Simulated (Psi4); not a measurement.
# PBE0/STO-3G (sweep point 1) run of BClF2 (chlorodifluoroborane)

Aim: the vertical singlet–triplet gap of BClF2 (chlorodifluoroborane) at PBE0/STO-3G (sweep point 1), from 2 runs. The job is set up through a Python script.

Program for the calculation: Psi4 1.11.

### Step 1. The molecule

BClF2: 4 atoms, total charge 0, spin state singlet. SMILES: `FB(F)Cl`. Geometry: relaxed at PBE0-D4/def2-TZVP.

Bond lengths: F1–B2 1.310 Å, B2–F3 1.310 Å, B2–Cl4 1.740 Å. Angles: F1–B2–F3 119.0°, F1–B2–Cl4 120.5°, F3–B2–Cl4 120.5°.

### Step 2. The energy at PBE0/STO-3G (sweep point 1)

bclf2.py reads:

```python
import psi4

psi4.set_memory(1600000000)
psi4.set_num_threads(1)
psi4.core.set_output_file('output.dat', False)

geom = psi4.geometry("""
0 1
F     -0.32824543    -2.37028348    -1.03235738
B     -0.12680062    -0.07804569    -0.11716302
F     -1.91164695     1.56866166    -0.60036599
Cl     2.47157280     0.76590600     1.71152495
units bohr
symmetry c1
""")

psi4.set_options({
    'reference': 'rks',
    'puream': True,
    'scf_type': 'pk',
    'dft_radial_points': 99,
    'dft_spherical_points': 590,
})

e = psi4.energy("pbe0/STO-3G", molecule=geom)
print('E =', round(e, 9))
```

Command:

```
$ python bclf2.py
```

output.dat:

```text
[...]
  Running in c1 symmetry.
[...]
  Nuclear repulsion =  142.136300707000061
[...]
  Multiplicity = 1
[...]
  Nalpha       = 20
  Nbeta        = 20
[...]
    Number of basis functions: 24
[...]
   @RKS iter   1:  -676.29361587744597   -8.60362e-01   1.21643e-02 ADIIS/DIIS
[...]
   @RKS iter   7:  -676.36163751863819   -7.72957e-10   4.67105e-07 DIIS
[...]
    Orbital Energies [Eh]
    ---------------------
    Doubly Occupied:
       1A   -100.620113     2A    -24.548941     3A    -24.548762
       4A     -9.323330     5A     -7.071974     6A     -7.060476
       7A     -7.059030     8A     -6.732388     9A     -1.215357
      10A     -1.183117    11A     -0.800555    12A     -0.485126
      13A     -0.437528    14A     -0.432143    15A     -0.416438
      16A     -0.306554    17A     -0.303274    18A     -0.295789
      19A     -0.278664    20A     -0.267763
[...]
  @RKS Final Energy:  -676.36163751863819
   => Energetics <=
    Nuclear Repulsion Energy =            142.1363007070000606
    One-Electron Energy =               -1221.7690265278070001
    Two-Electron Energy =                 443.3713797215709178
    DFT Exchange-Correlation Energy =     -40.1002914194022395
    Empirical Dispersion Energy =           0.0000000000000000
    VV10 Nonlocal Energy =                  0.0000000000000000
    Total Energy =                       -676.3616375186380765
[...]
 Multipole Moments:
 ------------------------------------------------------------------------------------
     Multipole            Electronic (a.u.)      Nuclear  (a.u.)        Total (a.u.)
 ------------------------------------------------------------------------------------
 L = 1.  Multiply by 2.5417464519 to convert [e a0] to [Debye]
 Dipole X            :         -1.5114105            0.9901965           -0.5212140
 Dipole Y            :         -0.4907296            0.3216348           -0.1690948
 Dipole Z            :         -1.0636099            0.6969061           -0.3667037
 Magnitude           :                                                    0.6593396
[...]
```

The script printed:

```text
E = -676.361637519
```

It took 3.9 s on 1 thread of Intel Xeon Platinum 8488C (Sapphire Rapids), shared host; peak memory 0.32 GiB.

### Step 3. The triplet, same level

job.py reads:

```python
import psi4

psi4.set_memory('1600 MB')
psi4.set_num_threads(1)
psi4.core.set_output_file('psi4.out', False)

molecule = psi4.geometry("""
0 3
F     -0.32824543    -2.37028348    -1.03235738
B     -0.12680062    -0.07804569    -0.11716302
F     -1.91164695     1.56866166    -0.60036599
Cl     2.47157280     0.76590600     1.71152495
units bohr
symmetry c1
""")

psi4.set_options({
    'basis': 'STO-3G',
    'reference': 'uks',
    'puream': True,
    'scf_type': 'pk',
    'dft_radial_points': 99,
    'dft_spherical_points': 590,
    'maxiter': 150,
})

e_tot = psi4.energy('pbe0')
print('E =', round(e_tot, 9))
```

Command:

```
$ python job.py
```

psi4.out:

```text
[...]
  Running in c1 symmetry.
[...]
  Nuclear repulsion =  142.136300707000061
[...]
  Multiplicity = 3
[...]
  Nalpha       = 21
  Nbeta        = 19
[...]
    Number of basis functions: 24
[...]
   @UKS iter   1:  -676.01958286203012   -5.86329e-01   7.21427e-03 ADIIS/DIIS
[...]
   @UKS iter  10:  -676.05757572352115   -3.49246e-09   2.62846e-07 DIIS
[...]
   @S^2 Observed:                2.003478611E+00
[...]
    Orbital Energies [Eh]
    ---------------------
    Alpha Occupied:
       1A   -100.647123     2A    -24.595216     3A    -24.595048
       4A     -9.347161     5A     -7.093035     6A     -7.089694
       7A     -7.082303     8A     -6.596155     9A     -1.240858
      10A     -1.212554    11A     -0.805285    12A     -0.504104
      13A     -0.454735    14A     -0.452804    15A     -0.431602
      16A     -0.369244    17A     -0.347040    18A     -0.332711
      19A     -0.303443    20A     -0.294321    21A      0.027597
    Alpha Virtual:
      22A      0.282862    23A      0.483310    24A      0.532552
[...]
  @UKS Final Energy:  -676.05757572352115
   => Energetics <=
    Nuclear Repulsion Energy =            142.1363007070000606
    One-Electron Energy =               -1221.2044266781181250
    Two-Electron Energy =                 443.0744557845148393
    DFT Exchange-Correlation Energy =     -40.0639055369179644
    Empirical Dispersion Energy =           0.0000000000000000
    VV10 Nonlocal Energy =                  0.0000000000000000
    Total Energy =                       -676.0575757235211540
[...]
 Multipole Moments:
 ------------------------------------------------------------------------------------
     Multipole            Electronic (a.u.)      Nuclear  (a.u.)        Total (a.u.)
 ------------------------------------------------------------------------------------
 L = 1.  Multiply by 2.5417464519 to convert [e a0] to [Debye]
 Dipole X            :         -1.4367572            0.9901965           -0.4465607
 Dipole Y            :         -0.4669384            0.3216348           -0.1453036
 Dipole Z            :         -1.0114145            0.6969061           -0.3145084
 Magnitude           :                                                    0.5651948
[...]
```

Standard output:

```text
E = -676.057575724
```

Wall time 5.4 s (1 thread of Intel Xeon Platinum 8488C (Sapphire Rapids), shared host); peak memory 0.32 GiB.

### Step 4. What came out

Level: PBE0/STO-3G (sweep point 1).

| quantity | value |
| --- | --- |
| singlet: total energy | -676.36164 Eh |
| singlet: dipole moment | 1.68 D |
| singlet: HOMO energy | -7.29 eV |
| singlet: LUMO energy | 3.09 eV |
| singlet: HOMO–LUMO gap | 10.38 eV |
| triplet: total energy | -676.05758 Eh |
| triplet: dipole moment | 1.44 D |
| triplet: HOMO energy (highest over α and β) | 0.75 eV |
| triplet: ⟨S²⟩ | 2.003 |
| vertical energy of the triplet above the singlet | 8.274 eV |

What this shows: At this shape the triplet lies 8.27 eV (191 kcal/mol) above the singlet. In a minimal basis such a difference can be off by several eV, whatever the method.
